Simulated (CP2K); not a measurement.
**CH3BTe (SMILES B1C[Te]1), step by step**

We compute a structure relaxation (GFN1-xTB), then a structure relaxation (GFN1-xTB), then a geometry optimisation (GFN1-xTB), then a geometry optimisation (GFN1-xTB), then a geometry optimisation (GFN1-xTB), then a structure relaxation (GFN1-xTB) of CH3BTe. 

The results are computed with CP2K 2026.2.

4 further runs of the same task are left out: 1 that didn't finish, 3 set aside as unsound or not needed.

**1. Starting point**

CH3BTe: 6 atoms, total charge 0, spin state singlet. As SMILES, `B1C[Te]1`. 

Bond lengths: B1–C2 1.519 Å, B1–Te3 2.072 Å, C2–Te3 2.212 Å, B1–H4 1.154 Å, C2–H5 1.080 Å, C2–H6 1.080 Å. Angles: B1–C2–Te3 64.4°, C2–B1–Te3 74.3°, B1–Te3–C2 41.4°, B1–C2–H5 122.0°, B1–C2–H6 122.0°, Te3–C2–H5 113.9°, Te3–C2–H6 113.8°, C2–B1–H4 143.4°, Te3–B1–H4 142.4°, H5–C2–H6 111.3°.

**2. A structure relaxation at GFN1-xTB (held atoms (6, 2), held value 1.0799 angstrom, restraint k 0.5 a.u.) (run 1)**

File molecule.xyz:

```xyz
6

B     -0.475953    -0.603847    -0.470844
C      0.176707     0.583023     0.216126
Te     1.031447    -1.396627     0.708546
H     -1.311743    -0.902477    -1.208464
H      0.861707     1.238173    -0.302204
H     -0.282170     1.081770     1.056880
```

File molecule.inp:

```
&GLOBAL
  PROJECT molecule
  RUN_TYPE GEO_OPT
  PRINT_LEVEL LOW
&END

&FORCE_EVAL
  METHOD QS
  &DFT
    CHARGE 0
    MULTIPLICITY 1
    &QS
      METHOD XTB
      EPS_DEFAULT 1.0E-10
      &XTB
        GFN_TYPE TBLITE
        &TBLITE
          METHOD GFN1
        &END
        CHECK_ATOMIC_CHARGES F
      &END
    &END
    &POISSON
      PERIODIC NONE
      POISSON_SOLVER ANALYTIC
    &END
    &SCF
      SCF_GUESS ATOMIC
      EPS_SCF 1.0E-06
      MAX_SCF 150
      ADDED_MOS 8
      &DIAGONALIZATION
        ALGORITHM STANDARD
      &END
      &MIXING
        METHOD DIRECT_P_MIXING
        ALPHA 0.4
      &END
    &END
    &PRINT
      &MOMENTS
        PERIODIC F
        REFERENCE COM
        MAX_MOMENT 1
      &END
      &MULLIKEN OFF
      &END
      &HIRSHFELD OFF
      &END
    &END
  &END
  &SUBSYS
    &CELL
      ABC [angstrom] 12.3 12.6 12.3
      PERIODIC NONE
    &END
    &TOPOLOGY
      COORD_FILE_NAME molecule.xyz
      COORD_FILE_FORMAT XYZ
      &CENTER_COORDINATES
      &END
    &END
    &COLVAR
      &DISTANCE
        ATOMS 6 2
      &END
    &END
  &END
&END

&MOTION
  &GEO_OPT
    OPTIMIZER LBFGS
    MAX_ITER 100
    MAX_FORCE 0.001
    RMS_FORCE 6.7E-04
  &END
  &CONSTRAINT
    &COLLECTIVE
      COLVAR 1
      INTERMOLECULAR T
      TARGET [angstrom] 1.0799
      &RESTRAINT
        K 0.5
      &END
    &END
  &END
  &PRINT
    &TRAJECTORY
      &EACH
        GEO_OPT 1
      &END
    &END
    &FORCES ON
      &EACH
        GEO_OPT 1
      &END
    &END
    &RESTART OFF
    &END
    &RESTART_HISTORY OFF
    &END
  &END
&END
```

Launch:

```bash
$ OMP_NUM_THREADS=1 cp2k.psmp -i molecule.inp -o molecule.out
```

The program printed:

```text
CP2K| version string:                                       CP2K version 2026.2
[...]
 GLOBAL| Method name                                                        CP2K
[...]
 GLOBAL| Run type                                                        GEO_OPT
[...]
                             - Atoms:                                          6
[...]
                             - Spherical basis functions:                     23
[...]
 Number of electrons:                                                         16
[...]
  *** SCF run converged in    10 steps ***
[...]
 ENERGY| Total FORCE_EVAL ( QS ) energy [hartree]             -8.862674054539351
[...]
 OPT| Step number                                                              1
[...]
 OPT| Total energy [hartree]                                       -8.8632263814
[...]
 OPT| Step number                                                              7
[...]
 OPT| Total energy [hartree]                                       -8.8634976783
[...]
 OPT| Step number                                                              8
[...]
 OPT| Total energy [hartree]                                       -8.8635014994
[...]
 ***                    GEOMETRY OPTIMIZATION COMPLETED                      ***
[...]
  *** SCF run converged in     1 steps ***
[...]
  Fermi energy:                                                -0.28943992751022
[...]
 TB_DIPOLE| Moment [Debye]         -0.05747549      -0.22770683      -0.07432900
 TB_DIPOLE| Derivative [a.u.]       0.00000000       0.00000000       0.00000000
 ENERGY| Total FORCE_EVAL ( QS ) energy [hartree]             -8.863501499421853
[...]
```

It took 0.6 s on 1 thread of Arm Neoverse N1, shared host; peak memory 0.14 GiB.

Steps, from the record of the run:

| step | energy from the first frame kept (eV) |
| --- | --- |
| 1 | 0.0000 |
| 2 | -0.0021 |
| 3 | -0.0055 |
| 4 | -0.0063 |
| 5 | -0.0067 |
| 6 | -0.0071 |
| 7 | -0.0074 |
| 8 | -0.0075 |
| 9 | -0.0075 |

After the run. Bond lengths: B1–C2 1.530 Å, B1–Te3 2.111 Å, C2–Te3 2.225 Å, B1–H4 1.168 Å, C2–H5 1.081 Å, C2–H6 1.080 Å. Angles: B1–C2–Te3 65.4°, C2–B1–Te3 73.4°, B1–Te3–C2 41.2°, B1–C2–H5 121.2°, B1–C2–H6 121.2°, Te3–C2–H5 113.3°, Te3–C2–H6 113.3°, C2–B1–H4 144.3°, Te3–B1–H4 142.3°, H5–C2–H6 112.7°.

**3. A structure relaxation at GFN1-xTB (held atoms (6, 2), held value 1.3499 angstrom, restraint k 0.5 a.u.) (run 2)**

File molecule.xyz:

```xyz
6

B     -0.361223    -0.728545    -0.681052
C      0.291437     0.458325     0.005918
Te     1.146177    -1.521325     0.498338
H     -1.197013    -1.027175    -1.418672
H      0.976437     1.113475    -0.512412
H     -0.282170     1.081770     1.056880
```

File mol.inp:

```
&FORCE_EVAL
    METHOD QS
    &DFT
        &QS
            METHOD XTB
            EPS_DEFAULT 1.0E-10
            &XTB
                GFN_TYPE TBLITE
                &TBLITE
                    METHOD GFN1
                &END TBLITE
                CHECK_ATOMIC_CHARGES F
            &END XTB
        &END QS
        # no periodic images
        &POISSON
            PERIODIC NONE
            POISSON_SOLVER ANALYTIC
        &END POISSON
        &SCF
            SCF_GUESS ATOMIC
            EPS_SCF 1.0E-06
            MAX_SCF 150
            ADDED_MOS 8
            &DIAGONALIZATION
                ALGORITHM STANDARD
            &END DIAGONALIZATION
            &MIXING
                METHOD DIRECT_P_MIXING
                ALPHA 0.4
            &END MIXING
        &END SCF
        # extra output
        &PRINT
            &MOMENTS
                PERIODIC F
                REFERENCE COM
                MAX_MOMENT 1
            &END MOMENTS
            &MULLIKEN OFF
            &END MULLIKEN
            &HIRSHFELD OFF
            &END HIRSHFELD
        &END PRINT
    &END DFT
    # structure
    &SUBSYS
        # box in angstrom
        &CELL
            ABC 12.3 12.6 12.5
            PERIODIC NONE
        &END CELL
        &TOPOLOGY
            COORD_FILE_NAME molecule.xyz
            COORD_FILE_FORMAT XYZ
            &CENTER_COORDINATES
            &END CENTER_COORDINATES
        &END TOPOLOGY
        &COLVAR
            &DISTANCE
                ATOMS 6 2
            &END DISTANCE
        &END COLVAR
    &END SUBSYS
&END FORCE_EVAL
# ionic moves
&MOTION
    &GEO_OPT
        OPTIMIZER LBFGS
        MAX_ITER 100
        MAX_FORCE 0.001
        RMS_FORCE 6.7E-04
    &END GEO_OPT
    &CONSTRAINT
        &COLLECTIVE
            COLVAR 1
            INTERMOLECULAR T
            TARGET [angstrom] 1.3499
            &RESTRAINT
                K 0.5
            &END RESTRAINT
        &END COLLECTIVE
    &END CONSTRAINT
    &PRINT
        &TRAJECTORY
            &EACH
                GEO_OPT 1
            &END EACH
        &END TRAJECTORY
        &FORCES ON
            &EACH
                GEO_OPT 1
            &END EACH
        &END FORCES
        &RESTART OFF
        &END RESTART
        &RESTART_HISTORY OFF
        &END RESTART_HISTORY
    &END PRINT
&END MOTION
&GLOBAL
    PROJECT_NAME mol
    RUN_TYPE GEO_OPT
    PRINT_LEVEL LOW
&END GLOBAL
```

Launch:

```bash
$ OMP_NUM_THREADS=1 cp2k.psmp -i mol.inp > mol.out 2>&1
```

The program printed:

```text
CP2K| version string:                                       CP2K version 2026.2
[...]
 GLOBAL| Method name                                                        CP2K
[...]
 GLOBAL| Run type                                                        GEO_OPT
[...]
                             - Atoms:                                          6
[...]
                             - Spherical basis functions:                     23
[...]
 Number of electrons:                                                         16
[...]
  *** SCF run converged in    11 steps ***
[...]
 ENERGY| Total FORCE_EVAL ( QS ) energy [hartree]             -8.835746507883902
[...]
 OPT| Step number                                                              1
[...]
 OPT| Total energy [hartree]                                       -8.8369931937
[...]
 OPT| Step number                                                              7
[...]
 OPT| Total energy [hartree]                                       -8.8400004279
[...]
 OPT| Step number                                                              8
[...]
 OPT| Total energy [hartree]                                       -8.8400092369
[...]
 ***                    GEOMETRY OPTIMIZATION COMPLETED                      ***
[...]
  *** SCF run converged in     1 steps ***
[...]
  Fermi energy:                                                -0.29308972276247
[...]
 TB_DIPOLE| Moment [Debye]         -0.00967911      -0.31595086      -0.14764663
 TB_DIPOLE| Derivative [a.u.]       0.00000000       0.00000000       0.00000000
 ENERGY| Total FORCE_EVAL ( QS ) energy [hartree]             -8.840009236931049
[...]
```

Run time: 0.6 s. Hardware: 1 thread of Arm Neoverse N1, shared host; peak memory 0.14 GiB.

Step by step:

```csv
step,energy from the first frame kept (eV)
1,0.0000
2,-0.0596
3,-0.0636
4,-0.0773
5,-0.0799
6,-0.0810
7,-0.0818
8,-0.0821
9,-0.0821
```

After the run. Bond lengths: B1–C2 1.522 Å, B1–Te3 2.114 Å, C2–Te3 2.212 Å, B1–H4 1.168 Å, C2–H5 1.077 Å. Angles: B1–C2–Te3 66.0°, C2–B1–Te3 72.9°, B1–Te3–C2 41.1°, B1–C2–H5 123.9°, Te3–C2–H5 115.2°, C2–B1–H4 144.7°, Te3–B1–H4 142.4°. A long bond or contact: C2–H6 1.309 Å.

**4. A geometry optimisation at GFN1-xTB (held atoms (6, 2), held value 1.6199 angstrom, restraint k 0.5 a.u.) (run 3)**

File molecule.xyz:

```xyz
6

B     -0.246493    -0.853243    -0.891260
C      0.406167     0.333627    -0.204290
Te     1.260907    -1.646023     0.288130
H     -1.082283    -1.151873    -1.628880
H      1.091167     0.988777    -0.722620
H     -0.282170     1.081770     1.056880
```

File gas.inp:

```
&GLOBAL
 PROJECT_NAME gas
 RUN_TYPE GEO_OPT
 PRINT_LEVEL LOW
&END GLOBAL

&FORCE_EVAL
 METHOD QUICKSTEP
 &DFT
  &QS
   METHOD XTB
   EPS_DEFAULT 1.0E-10
   &XTB
    GFN_TYPE TBLITE
    &TBLITE
     METHOD GFN1
    &END TBLITE
    CHECK_ATOMIC_CHARGES F
   &END XTB
  &END QS
  ! cluster boundary conditions
  &POISSON
   PERIODIC NONE
   POISSON_SOLVER ANALYTIC
  &END POISSON
  ! SCF settings
  &SCF
   SCF_GUESS ATOMIC
   EPS_SCF 1.0E-06
   MAX_SCF 150
   ADDED_MOS 8
   &DIAGONALIZATION
    ALGORITHM STANDARD
   &END DIAGONALIZATION
   &MIXING
    METHOD DIRECT_P_MIXING
    ALPHA 0.4
   &END MIXING
  &END SCF
  &PRINT
   &MOMENTS
    PERIODIC F
    REFERENCE COM
    MAX_MOMENT 1
   &END MOMENTS
   &MULLIKEN OFF
   &END MULLIKEN
   &HIRSHFELD OFF
   &END HIRSHFELD
  &END PRINT
 &END DFT
 ! structure
 &SUBSYS
  &CELL
   ABC 12.3 12.7 12.7
   PERIODIC NONE
  &END CELL
  &TOPOLOGY
   COORD_FILE_NAME molecule.xyz
   COORD_FILE_FORMAT XYZ
   &CENTER_COORDINATES
   &END CENTER_COORDINATES
  &END TOPOLOGY
  &COLVAR
   &DISTANCE
    ATOMS 6 2
   &END DISTANCE
  &END COLVAR
 &END SUBSYS
&END FORCE_EVAL

&MOTION
 &GEO_OPT
  OPTIMIZER LBFGS
  MAX_ITER 100
  MAX_FORCE 0.001
  RMS_FORCE 6.7E-04
 &END GEO_OPT
 &CONSTRAINT
  &COLLECTIVE
   COLVAR 1
   INTERMOLECULAR T
   TARGET [angstrom] 1.6199
   &RESTRAINT
    K 0.5
   &END RESTRAINT
  &END COLLECTIVE
 &END CONSTRAINT
 &PRINT
  &TRAJECTORY
   &EACH
    GEO_OPT 1
   &END EACH
  &END TRAJECTORY
  &FORCES ON
   &EACH
    GEO_OPT 1
   &END EACH
  &END FORCES
  &RESTART OFF
  &END RESTART
  &RESTART_HISTORY OFF
  &END RESTART_HISTORY
 &END PRINT
&END MOTION
```

Launch:

```bash
$ OMP_NUM_THREADS=1 cp2k.psmp -i gas.inp > gas.out 2>&1
```

The program printed:

```text
CP2K| version string:                                       CP2K version 2026.2
[...]
 GLOBAL| Method name                                                        CP2K
[...]
 GLOBAL| Run type                                                        GEO_OPT
[...]
                             - Atoms:                                          6
[...]
                             - Spherical basis functions:                     23
[...]
 Number of electrons:                                                         16
[...]
  *** SCF run converged in    10 steps ***
[...]
 ENERGY| Total FORCE_EVAL ( QS ) energy [hartree]             -8.790620114100745
[...]
 OPT| Step number                                                              1
[...]
 OPT| Total energy [hartree]                                       -8.7941621484
[...]
 OPT| Step number                                                             15
[...]
 OPT| Total energy [hartree]                                       -8.7969902446
[...]
 OPT| Step number                                                             16
[...]
 OPT| Total energy [hartree]                                       -8.7969966066
[...]
 ***                    GEOMETRY OPTIMIZATION COMPLETED                      ***
[...]
  *** SCF run converged in     1 steps ***
[...]
  Fermi energy:                                                -0.30590061195536
[...]
 TB_DIPOLE| Moment [Debye]          0.13702721      -0.51327158      -0.31879014
 TB_DIPOLE| Derivative [a.u.]       0.00000000       0.00000000       0.00000000
 ENERGY| Total FORCE_EVAL ( QS ) energy [hartree]             -8.796996606640446
[...]
```

Run time: 0.8 s. Hardware: 1 thread of Arm Neoverse N1, shared host; peak memory 0.14 GiB.

The path in brief:

```csv
step,energy from the first frame kept (eV)
1,0.0000
2,-0.0110
3,-0.0496
4,-0.0591
5,-0.0630
6,-0.0678
7,-0.0688
8,-0.0699
9,-0.0710
10,-0.0715
11,-0.0730
12,-0.0748
13,-0.0755
14,-0.0769
15,-0.0770
16,-0.0771
17,-0.0771
```

After the run. Bond lengths: B1–C2 1.505 Å, B1–Te3 2.123 Å, C2–Te3 2.196 Å, B1–H4 1.167 Å, C2–H5 1.073 Å. Angles: B1–C2–Te3 67.0°, C2–B1–Te3 72.2°, B1–Te3–C2 40.7°, B1–C2–H5 129.3°, Te3–C2–H5 118.3°, C2–B1–H4 145.5°, Te3–B1–H4 142.0°. A long bond or contact: C2–H6 1.575 Å.

**5. A structure relaxation at GFN1-xTB (held atoms (6, 2), held value 1.8898 angstrom, restraint k 0.5 a.u.) (run 4)**

File molecule.xyz:

```xyz
6

B     -0.131806    -0.977895    -1.101391
C      0.520854     0.208975    -0.414421
Te     1.375594    -1.770675     0.077999
H     -0.967596    -1.276525    -1.839011
H      1.205854     0.864125    -0.932751
H     -0.282170     1.081770     1.056880
```

File run.inp:

```
&GLOBAL
 PROJECT run
 RUN_TYPE GEO_OPT
 PRINT_LEVEL LOW
&END
&MOTION
 &GEO_OPT
  OPTIMIZER LBFGS
  MAX_ITER 100
  MAX_FORCE 0.001
  RMS_FORCE 6.7E-04
 &END
 &CONSTRAINT
  &COLLECTIVE
   COLVAR 1
   INTERMOLECULAR T
   TARGET [angstrom] 1.8898
   &RESTRAINT
    K 0.5
   &END
  &END
 &END
 &PRINT
  &TRAJECTORY
   &EACH
    GEO_OPT 1
   &END
  &END
  &FORCES ON
   &EACH
    GEO_OPT 1
   &END
  &END
  &RESTART OFF
  &END
  &RESTART_HISTORY OFF
  &END
 &END
&END
&FORCE_EVAL
 METHOD QS
 &DFT
  &QS
   METHOD XTB
   EPS_DEFAULT 1.0E-10
   &XTB
    GFN_TYPE TBLITE
    &TBLITE
     METHOD GFN1
    &END
    CHECK_ATOMIC_CHARGES F
   &END
  &END
  &POISSON
   PERIODIC NONE
   POISSON_SOLVER ANALYTIC
  &END
  &SCF
   SCF_GUESS ATOMIC
   EPS_SCF 1.0E-06
   MAX_SCF 150
   ADDED_MOS 8
   &DIAGONALIZATION
    ALGORITHM STANDARD
   &END
   &MIXING
    METHOD DIRECT_P_MIXING
    ALPHA 0.4
   &END
  &END
  &PRINT
   &MOMENTS
    PERIODIC F
    REFERENCE COM
    MAX_MOMENT 1
   &END
   &MULLIKEN OFF
   &END
   &HIRSHFELD OFF
   &END
  &END
 &END
 &SUBSYS
  &CELL
   ABC 12.3 12.9 12.9
   PERIODIC NONE
  &END
  &TOPOLOGY
   COORD_FILE_NAME molecule.xyz
   COORD_FILE_FORMAT XYZ
   &CENTER_COORDINATES
   &END
  &END
  &COLVAR
   &DISTANCE
    ATOMS 6 2
   &END
  &END
 &END
&END
```

Launch:

```bash
$ OMP_NUM_THREADS=1 cp2k.psmp -i run.inp > run.out 2>&1
```

The program printed:

```text
CP2K| version string:                                       CP2K version 2026.2
[...]
 GLOBAL| Method name                                                        CP2K
[...]
 GLOBAL| Run type                                                        GEO_OPT
[...]
                             - Atoms:                                          6
[...]
                             - Spherical basis functions:                     23
[...]
 Number of electrons:                                                         16
[...]
  *** SCF run converged in    12 steps ***
[...]
 ENERGY| Total FORCE_EVAL ( QS ) energy [hartree]             -8.749958971132351
[...]
 OPT| Step number                                                              1
[...]
 OPT| Total energy [hartree]                                       -8.7525314112
[...]
 OPT| Step number                                                             18
[...]
 OPT| Total energy [hartree]                                       -8.7584482905
[...]
 OPT| Step number                                                             19
[...]
 OPT| Total energy [hartree]                                       -8.7584524706
[...]
 ***                    GEOMETRY OPTIMIZATION COMPLETED                      ***
[...]
  *** SCF run converged in     1 steps ***
[...]
  Fermi energy:                                                -0.33284918405084
[...]
 TB_DIPOLE| Moment [Debye]          0.37828383      -0.86048423      -0.58459554
 TB_DIPOLE| Derivative [a.u.]       0.00000000       0.00000000       0.00000000
 ENERGY| Total FORCE_EVAL ( QS ) energy [hartree]             -8.758452470618174
[...]
```

It took 0.92 s on 1 thread of Arm Neoverse N1, shared host; peak memory 0.14 GiB.

Steps, from the record of the run:

```
step  energy from the first frame kept (eV)
   1                                 0.0000
   2                                -0.0211
   3                                -0.1026
   4                                -0.1190
   5                                -0.1317
   6                                -0.1382
   7                                -0.1428
   8                                -0.1446
   9                                -0.1453
  10                                -0.1483
  11                                -0.1517
  12                                -0.1548
  13                                -0.1567
  14                                -0.1583
  15                                -0.1587
  16                                -0.1593
  17                                -0.1608
  18                                -0.1610
  19                                -0.1611
  20                                -0.1611
```

After the run. Bond lengths: B1–C2 1.479 Å, B1–Te3 2.143 Å, C2–Te3 2.175 Å, B1–H4 1.165 Å, C2–H5 1.070 Å. Angles: B1–C2–Te3 68.8°, C2–B1–Te3 71.1°, B1–Te3–C2 40.0°, B1–C2–H5 136.4°, Te3–C2–H5 121.0°, C2–B1–H4 147.9°, Te3–B1–H4 140.4°. A long bond or contact: C2–H6 1.855 Å.

(Continued in part 2 of 2.)
